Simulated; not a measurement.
# MgCd3Te4: levels at named points

Aim: the gap, band edges and levels at named points of MgCd3Te4.

Method: DFT PBEsol, scalar-relativistic, plane waves, PAW.

That is the level of the relaxation; later steps name their own.

## (1) The structure to begin with

The structure is orthorhombic, space group Amm2 (No. 38). The conventional cell has a = 4.542 Å, b = 9.084 Å, c = 12.847 Å, α = 90.00°, β = 90.00°, γ = 90.00°. Around Mg (site symmetry mm2) lie 4 Te at 2.78 Å. Cd (site symmetry m) is surrounded by 4 Te at 2.78 Å. Around Cd (site symmetry mm2) lie 4 Te at 2.78 Å. Te (site symmetry m) is surrounded by 1 Mg at 2.78 Å and 3 Cd at 2.78 Å. Te (site symmetry mm2) has 4 Cd at 2.78 Å as nearest neighbours. Around Te (site symmetry mm2) lie 2 Mg at 2.78 Å and 2 Cd at 2.78 Å.

As a file:

```cif
data_structure
_symmetry_space_group_name_H-M 'P 1'
_symmetry_Int_Tables_number 1
_cell_length_a 9.0842
_cell_length_b 9.0842
_cell_length_c 9.0842
_cell_angle_alpha 60.000
_cell_angle_beta 60.000
_cell_angle_gamma 60.000
_cell_volume 530.08
loop_
_atom_site_label
_atom_site_type_symbol
_atom_site_fract_x
_atom_site_fract_y
_atom_site_fract_z
_atom_site_occupancy
Mg1 Mg 0.00000 0.00000 0.00000 1
Mg2 Mg 0.50000 0.00000 0.00000 1
Cd1 Cd 0.00000 0.50000 0.00000 1
Cd2 Cd 0.00000 0.00000 0.50000 1
Cd3 Cd 0.50000 0.50000 0.00000 1
Cd4 Cd 0.50000 0.00000 0.50000 1
Cd5 Cd 0.00000 0.50000 0.50000 1
Cd6 Cd 0.50000 0.50000 0.50000 1
Te1 Te 0.87500 0.87500 0.37500 1
Te2 Te 0.37500 0.87500 0.37500 1
Te3 Te 0.87500 0.37500 0.37500 1
Te4 Te 0.87500 0.87500 0.87500 1
Te5 Te 0.37500 0.37500 0.37500 1
Te6 Te 0.37500 0.87500 0.87500 1
Te7 Te 0.87500 0.37500 0.87500 1
Te8 Te 0.37500 0.37500 0.87500 1
```

## (2) Quick check of gap, pressure and forces

File input.yaml:

```yaml
crystal:
  lattice:
    - [-6.42349941, 6.42349941, 0.0]
    - [-6.42349941, 0.0, 6.42349941]
    - [0.0, 6.42349941, 6.42349941]
  atoms:
    - { symbol: Mg, position: [0.0, 0.0, 0.0] }
    - { symbol: Mg, position: [0.5, 0.0, 0.0] }
    - { symbol: Cd, position: [0.0, 0.5, 0.0] }
    - { symbol: Cd, position: [0.0, 0.0, 0.5] }
    - { symbol: Cd, position: [0.5, 0.5, 0.0] }
    - { symbol: Cd, position: [0.5, 0.0, 0.5] }
    - { symbol: Cd, position: [0.0, 0.5, 0.5] }
    - { symbol: Cd, position: [0.5, 0.5, 0.5] }
    - { symbol: Te, position: [0.875, 0.875, 0.375] }
    - { symbol: Te, position: [0.375, 0.875, 0.375] }
    - { symbol: Te, position: [0.875, 0.375, 0.375] }
    - { symbol: Te, position: [0.875, 0.875, 0.875] }
    - { symbol: Te, position: [0.375, 0.375, 0.375] }
    - { symbol: Te, position: [0.375, 0.875, 0.875] }
    - { symbol: Te, position: [0.875, 0.375, 0.875] }
    - { symbol: Te, position: [0.375, 0.375, 0.875] }
basis:
  ecutwfc: 420
kpoints:
  mp_grid: { grid: [4, 4, 4] }
hamiltonian:
  xc: pbesol
scf:
  occupations: { method: gaussian, width: 0.1 }
output:
  forces: true
  stress: true
  eigenvalues: true
```

Launch:

```
> dft run input.yaml --threads 4 --pin off --max-ram 10240MiB --backend cpu --events-out ev --progress --plain --runs-dir out
```

The program printed:

```text
Warning: RAYON_NUM_THREADS=4 ignored (pool sized by the plan → 4); use --threads N
Engine: dft, x86_64-unknown-linux-gnu
Pseudopotentials: kind: paw
Pseudopotential: Mg, paw, valence charge 10, recommended cutoff 420 eV (normal), Mg.paw
Pseudopotential: Cd, paw, valence charge 20, recommended cutoff 420 eV (normal), Cd.paw
Pseudopotential: Te, paw, valence charge 16, recommended cutoff 420 eV (normal), Te.paw
Functional definition: PBEsol
  exchange = pbesol_x
  correlation = pbesol_c
Crystal: 16 atoms, lattice volume = 530.084 Å³
Basis set: ecut = 420 eV, 10417 PW (Γ), exchange–correlation on 128×128×128 points (8 copies of the dense FFT grid, shifted against one another)
Bands: 161, of which v1, the nominal top of the filled ones, is band 134 counted from 1 (133 counted from 0)
Symmetry: 8 space group operations
Space group: Amm2 (ITA 38), of the structure as read, at distance tolerance 8.1e-5 Å
k-points: 18 of 64 (time reversal used)
Non-local potential: Mg, projectors of the file, l = 0: 3, l = 1: 2, l = 2: 1
Non-local potential: Cd, projectors of the file, l = 0: 3, l = 1: 2, l = 2: 2, l = 3: 1
Non-local potential: Te, projectors of the file, l = 0: 2, l = 1: 2, l = 2: 2, l = 3: 2
PAW form: soft (Blöchl's): semilocal exchange-correlation on the pseudo side does not see the compensation charge
PAW frozen core: Mg, regenerated for the run's functional, and the local potential with it (the file was generated under x = pbe(κ = 0.804, μ = 0.2195149727645171), c = pbe(β = 0.06672455060314922))
PAW frozen core: Cd, regenerated for the run's functional, and the local potential with it (the file was generated under x = pbe(κ = 0.804, μ = 0.2195149727645171), c = pbe(β = 0.06672455060314922))
PAW frozen core: Te, regenerated for the run's functional, and the local potential with it (the file was generated under x = pbe(κ = 0.804, μ = 0.2195149727645171), c = pbe(β = 0.06672455060314922))
PAW one-centre angular grid: Mg, 110 points (default); XC on 64 Gauss nodes
PAW one-centre angular grid: Cd, 590 points (default); XC on 64 Gauss nodes
PAW one-centre angular grid: Te, 590 points (default); XC on 64 Gauss nodes
Initial density: superposition of atomic densities (neutral atoms: chi_scale 0, normalization atom), corrected by the library's trained network
Initial wavefunctions: pseudopotential atomic-orbital guess
Functional: x = pbesol(κ = 0.804, μ = 0.12345679012345678), c = pbesol(β = 0.046)
SCF iter   1: F=—  HF=-108148.425464 eV  |F-HF|=—  |Δ(HF+E_count)|=         —  Δρ=3.46e-3  dr2=8.32e-2  ethr=1.77e-3  ⟨swp⟩=7.9  Hψ=11483  notcnv=0  defer=19
preconditioner: auto → Resta (q_TF=auto, 2.435 Å⁻¹)  ε∞=3.8  [insulator: Δε(μ)=1.023 eV  Ē_g=10.686 eV  σ=0.100 eV  W_gap=1.00  n_scr=136 (ndim 8)  ℏωp=18.0 eV  f_vac=0.169  D(μ)=0.00/eV (n_scr^D=0)  ε∞_Penn≈3.8]
SCF iter   2: F=—  HF=-108148.404489 eV  |F-HF|=—  |Δ(HF+E_count)|=   2.10e-2  Δρ=1.49e-3  dr2=2.12e-2  ethr=3.10e-5  ⟨swp⟩=2.0  Hψ=4464  notcnv=0  defer=21
SCF iter   3: F=—  HF=-108148.401249 eV  |F-HF|=—  |Δ(HF+E_count)|=   3.24e-3  Δρ=4.05e-4  dr2=1.64e-3  ethr=7.91e-6  ⟨swp⟩=2.0  Hψ=3665  notcnv=0
automatic band count: iteration 3 solves 155 bands in place of 161: the levels show a gap, and the empty bands left out lie too high to hold charge; the band table lists the bands solved (type scf.n_extra_bands for more)
SCF iter   4: F=—  HF=-108148.401798 eV  |F-HF|=—  |Δ(HF+E_count)|=   5.49e-4  Δρ=1.83e-4  dr2=3.04e-4  ethr=6.12e-7  ⟨swp⟩=2.0  Hψ=4364  notcnv=0
SCF iter   5: F=—  HF=-108148.402062 eV  |F-HF|=—  |Δ(HF+E_count)|=   2.64e-4  Δρ=6.56e-5  dr2=3.35e-5  ethr=1.13e-7  ⟨swp⟩=2.0  Hψ=3654  notcnv=0
SCF iter   6: F=—  HF=-108148.401680 eV  |F-HF|=—  |Δ(HF+E_count)|=   3.82e-4  Δρ=1.77e-5  dr2=1.85e-6  ethr=1.25e-8  ⟨swp⟩=2.0  Hψ=3893  notcnv=0
SCF iter   7: F=—  HF=-108148.401684 eV  |F-HF|=—  |Δ(HF+E_count)|=   4.13e-6  Δρ=4.79e-6  dr2=1.19e-7  ethr=6.91e-10  ⟨swp⟩=2.0  Hψ=4842  notcnv=0
SCF iter   8: F=-108148.401685 eV  HF=-108148.401685 eV  |F-HF|=2.24e-8  |Δ(HF+E_count)|=   1.73e-7  Δρ=1.29e-6  dr2=1.31e-8  ethr=3.73e-11  ⟨swp⟩=9.6  Hψ=12203  notcnv=0
SCF 1 converged in 8 iterations: F = -108148.401685 eV  dr2 = 1.31e-8
SCF converged after 8 iterations
Free energy (F): -108148.401685 eV
Harris-Foulkes:  -108148.401685 eV  (|F-HF|=2.24e-8)
Internal energy: -108148.401685 eV  (E = F + TS)
E sigma→0 (E₀):  -108148.401685 eV
Fermi energy:    7.423578 eV
--- Per-component energies (eV) ---
  E_band       = -6063.099771
  E_kinetic    = 4632.161710
  E_local      = -39623.927351  (includes V_loc(G=0)·N_el)
  E_nonlocal   = -2049.174591
  E_hartree    = 19776.402284
  E_xc         = -2097.995667
  E_vxc        = -2235.555933  (∫ρ·V_xc dr)
  E_paw        = -61326.818237  (= ΣΔE_a)
  E_vpaw       = -6339.406370  (= ΣTr[D̂ρ^β])
  E_aug_tail   = -0.001368  (compensation charges beyond the density's cutoff)
  E_ewald      = -27464.216469
  E_core_change = 5.168004  (= ΣΔE_core)
  E_smearing   = -0.000000  (= −TS)
  E_closure    = 0.000000  (closes the sum)
  Σ components = -108148.401685   (vs F -108148.401685, Δ=0.00e0)
--- Forces (eV/Å), atoms counted from 1 ---
  atom   1  Mg    -0.00000000    -0.00000000    -0.03096198
  atom   2  Mg    -0.00000000    -0.00000000    -0.03096198
  atom   3  Cd    -0.01545621    -0.01545621    -0.00055834
  atom   4  Cd     0.01545621     0.01545621    -0.00055834
  atom   5  Cd    -0.01545621    -0.01545621    -0.00055834
  atom   6  Cd     0.01545621     0.01545621    -0.00055834
  atom   7  Cd     0.00000000    -0.00000000     0.01594668
  atom   8  Cd     0.00000000    -0.00000000     0.01594668
  atom   9  Te    -0.08397629    -0.08397629    -0.08396052
  atom  10  Te    -0.08397629    -0.08397629    -0.08396052
  atom  11  Te    -0.00000000     0.00000000     0.00189365
  atom  12  Te     0.00000000     0.00000000     0.18215572
  atom  13  Te    -0.00000000     0.00000000     0.00189365
  atom  14  Te     0.00000000     0.00000000     0.18215572
  atom  15  Te     0.08397629     0.08397629    -0.08396052
  atom  16  Te     0.08397629     0.08397629    -0.08396052
  max |Σ_I F_I| component: 7.30e-6 eV/Å
--- Stress (GPa, compression-positive) ---
        1.089880      -0.000594      -0.000000
       -0.000594       1.089880       0.000000
       -0.000000      -0.000000       1.079233
  P = ⅓ Tr σ = 1.0863 GPa (10.863 kbar)
--- Band table (eV; the first three rows and the last of 18) ---
  k-point 0: bands = ["-95.0250", "-95.0250", "-95.0239", "-95.0239", "-95.0239", "-95.0239", "-68.2422", "-68.2422", "-56.1189", "-56.1188", "-56.1184", "-56.1184", "-56.1182", "-56.1181", "-56.1181", "-56.1181", "-56.1173", "-56.1173", "-56.1169", "-56.1169", "-56.1168", "-56.1168", "-56.1168", "-56.1168", "-56.1168", "-56.1168", "-35.1848", "-35.1848", "-35.1848", "-35.1847", "-35.1839", "-35.1839", "-29.0158", "-29.0158", "-29.0155", "-29.0154", "-29.0154", "-29.0153", "-29.0062", "-29.0062", "-29.0061", "-29.0060", "-28.9362", "-28.9360", "-28.9359", "-28.9359", "-28.9357", "-28.9357", "-28.9357", "-28.9355", "-28.9030", "-28.9029", "-28.9028", "-28.9027", "-28.9026", "-28.9026", "-28.9025", "-28.9025", "-28.8996", "-28.8994", "-28.8991", "-28.8989", "-28.8419", "-28.8419", "-28.8399", "-28.8397", "-28.8121", "-28.8120", "-28.8026", "-28.8022", "-28.7950", "-28.7944", "-4.2457", "-3.8597", "-3.8195", "-3.7766", "-3.7594", "-3.6251", "-3.5599", "-3.5090", "-1.2923", "-1.2811", "-1.2778", "-1.2362", "-1.2310", "-1.2108", "-1.1987", "-1.1927", "-1.1772", "-1.1698", "-1.1320", "-1.1259", "-1.1213", "-1.0969", "-1.0345", "-1.0329", "-1.0309", "-1.0295", "-1.0268", "-1.0258", "-1.0092", "-1.0023", "-1.0017", "-0.9014", "-0.8337", "-0.8267", "-0.7244", "-0.6559", "-0.5831", "-0.5698", "2.4444", "2.4446", "2.4690", "2.4812", "2.5185", "2.9804", "3.2355", "5.0850", "5.0862", "5.0869", "5.0877", "5.0894", "5.0947", "6.0817", "6.0835", "6.1011", "6.1089", "6.1885", "6.1958", "6.2005", "6.2006", "6.8793", "6.8816", "6.8984", "7.9464", "8.7748", "8.7828", "9.0489", "9.1233", "9.3810", "9.3885", "9.3962", "9.4324", "9.8645", "10.1106", "11.6432", "11.6444", "11.6488", "11.9918", "12.0164", "12.0188", "12.0329", "12.1757", "12.1810", "12.1858"]
  k-point 1: bands = ["-95.0250", "-95.0250", "-95.0239", "-95.0239", "-95.0239", "-95.0239", "-68.2422", "-68.2422", "-56.1189", "-56.1188", "-56.1184", "-56.1184", "-56.1181", "-56.1181", "-56.1181", "-56.1181", "-56.1173", "-56.1173", "-56.1169", "-56.1169", "-56.1168", "-56.1168", "-56.1168", "-56.1168", "-56.1168", "-56.1168", "-35.1848", "-35.1848", "-35.1848", "-35.1847", "-35.1839", "-35.1839", "-29.0158", "-29.0158", "-29.0155", "-29.0154", "-29.0154", "-29.0153", "-29.0062", "-29.0062", "-29.0061", "-29.0060", "-28.9362", "-28.9360", "-28.9359", "-28.9359", "-28.9357", "-28.9357", "-28.9357", "-28.9355", "-28.9029", "-28.9028", "-28.9028", "-28.9027", "-28.9026", "-28.9026", "-28.9025", "-28.9025", "-28.8995", "-28.8993", "-28.8991", "-28.8990", "-28.8419", "-28.8419", "-28.8399", "-28.8397", "-28.8121", "-28.8120", "-28.8026", "-28.8022", "-28.7950", "-28.7944", "-4.1846", "-3.8557", "-3.8536", "-3.7682", "-3.7556", "-3.6481", "-3.5813", "-3.5173", "-1.2835", "-1.2772", "-1.2498", "-1.2289", "-1.2264", "-1.2019", "-1.1992", "-1.1983", "-1.1832", "-1.1764", "-1.1501", "-1.1137", "-1.1115", "-1.0955", "-1.0449", "-1.0414", "-1.0353", "-1.0312", "-1.0305", "-1.0262", "-1.0113", "-1.0081", "-1.0071", "-0.9336", "-0.8968", "-0.8246", "-0.7269", "-0.6630", "-0.6251", "-0.5918", "2.5707", "2.5973", "2.6039", "2.6722", "2.8345", "3.2184", "3.3759", "4.8403", "4.8451", "4.8510", "5.2123", "5.2149", "5.2237", "5.5681", "5.5715", "5.5781", "5.7543", "5.9331", "5.9415", "6.0024", "6.2185", "6.2390", "6.7633", "6.7738", "8.7192", "9.0534", "9.4308", "9.5448", "9.5563", "9.5682", "9.8101", "9.8597", "10.1232", "10.3460", "10.5679", "11.5764", "11.6500", "11.7078", "11.7107", "11.8520", "11.8562", "12.1310", "12.1726", "12.5011", "12.5578"]
  k-point 2: bands = ["-95.0250", "-95.0250", "-95.0239", "-95.0239", "-95.0239", "-95.0239", "-68.2422", "-68.2422", "-56.1189", "-56.1188", "-56.1184", "-56.1183", "-56.1181", "-56.1181", "-56.1181", "-56.1181", "-56.1173", "-56.1173", "-56.1169", "-56.1169", "-56.1169", "-56.1168", "-56.1168", "-56.1168", "-56.1168", "-56.1168", "-35.1848", "-35.1848", "-35.1848", "-35.1847", "-35.1839", "-35.1839", "-29.0158", "-29.0158", "-29.0155", "-29.0154", "-29.0154", "-29.0153", "-29.0062", "-29.0062", "-29.0061", "-29.0060", "-28.9361", "-28.9360", "-28.9359", "-28.9359", "-28.9357", "-28.9357", "-28.9357", "-28.9356", "-28.9028", "-28.9028", "-28.9027", "-28.9027", "-28.9027", "-28.9027", "-28.9026", "-28.9026", "-28.8994", "-28.8993", "-28.8992", "-28.8991", "-28.8419", "-28.8419", "-28.8399", "-28.8397", "-28.8121", "-28.8120", "-28.8026", "-28.8022", "-28.7950", "-28.7944", "-4.0787", "-3.9530", "-3.8472", "-3.7592", "-3.7100", "-3.6958", "-3.6045", "-3.5259", "-1.2742", "-1.2740", "-1.2242", "-1.2157", "-1.2073", "-1.2010", "-1.1886", "-1.1865", "-1.1856", "-1.1811", "-1.1664", "-1.0948", "-1.0932", "-1.0911", "-1.0851", "-1.0686", "-1.0547", "-1.0429", "-1.0320", "-1.0319", "-1.0255", "-1.0135", "-1.0126", "-1.0122", "-0.8921", "-0.8216", "-0.7291", "-0.6701", "-0.6534", "-0.6129", "2.7639", "2.7680", "2.7734", "2.8037", "3.1162", "3.5248", "4.0392", "4.4526", "4.7556", "4.7831", "4.7917", "4.8568", "4.9470", "4.9731", "5.4705", "5.5019", "5.5564", "5.6086", "5.6117", "5.6216", "6.3591", "6.3788", "6.5842", "6.5858", "8.9897", "9.2778", "9.7188", "9.9173", "9.9259", "9.9356", "10.1274", "10.2515", "11.4007", "11.5043", "11.5070", "11.5523", "11.5825", "11.7753", "12.1361", "12.1388", "12.1659", "12.1747", "12.2635", "12.5152", "12.8765"]
  k-point 17: bands = ["-95.0250", "-95.0250", "-95.0239", "-95.0239", "-95.0239", "-95.0239", "-68.2422", "-68.2422", "-56.1188", "-56.1188", "-56.1184", "-56.1184", "-56.1181", "-56.1181", "-56.1181", "-56.1181", "-56.1173", "-56.1173", "-56.1169", "-56.1169", "-56.1168", "-56.1168", "-56.1168", "-56.1168", "-56.1168", "-56.1168", "-35.1848", "-35.1848", "-35.1847", "-35.1847", "-35.1839", "-35.1839", "-29.0156", "-29.0156", "-29.0155", "-29.0155", "-29.0154", "-29.0154", "-29.0061", "-29.0061", "-29.0061", "-29.0061", "-28.9359", "-28.9359", "-28.9358", "-28.9358", "-28.9358", "-28.9358", "-28.9358", "-28.9358", "-28.9027", "-28.9027", "-28.9027", "-28.9027", "-28.9026", "-28.9026", "-28.9026", "-28.9026", "-28.8993", "-28.8993", "-28.8992", "-28.8992", "-28.8419", "-28.8419", "-28.8398", "-28.8398", "-28.8121", "-28.8121", "-28.8024", "-28.8024", "-28.7947", "-28.7947", "-3.9697", "-3.9697", "-3.8362", "-3.8362", "-3.7244", "-3.7244", "-3.5604", "-3.5604", "-1.2411", "-1.2411", "-1.2254", "-1.2254", "-1.2073", "-1.2073", "-1.1995", "-1.1995", "-1.1900", "-1.1900", "-1.1078", "-1.1078", "-1.0841", "-1.0841", "-1.0707", "-1.0707", "-1.0445", "-1.0445", "-1.0274", "-1.0274", "-1.0229", "-1.0229", "-1.0161", "-1.0161", "-0.9513", "-0.9513", "-0.7663", "-0.7663", "-0.5652", "-0.5652", "2.7721", "2.7721", "3.1057", "3.1057", "3.7519", "3.7519", "4.1603", "4.1603", "4.3946", "4.3946", "4.4202", "4.4202", "5.3901", "5.3901", "5.4069", "5.4069", "5.4659", "5.4659", "5.4742", "5.4742", "6.0435", "6.0435", "6.1653", "6.1653", "10.1419", "10.1419", "10.3565", "10.3565", "10.5387", "10.5387", "10.8031", "10.8031", "10.9637", "10.9637", "11.1319", "11.1319", "11.7916", "11.7916", "12.0320", "12.0320", "12.2710", "12.2710", "12.3890", "12.3890", "12.4426"]
```

Run time: 35 s. Hardware: 4 threads of Intel Xeon Platinum 8259CL at 2.50GHz (Skylake/Cascade Lake), shared host; peak memory 2.4 GiB.

The probe gives pressure 1.1 GPa, largest force 0.18 eV/Å, gap on this mesh 1.05 eV.

[end of part 1 of 2]
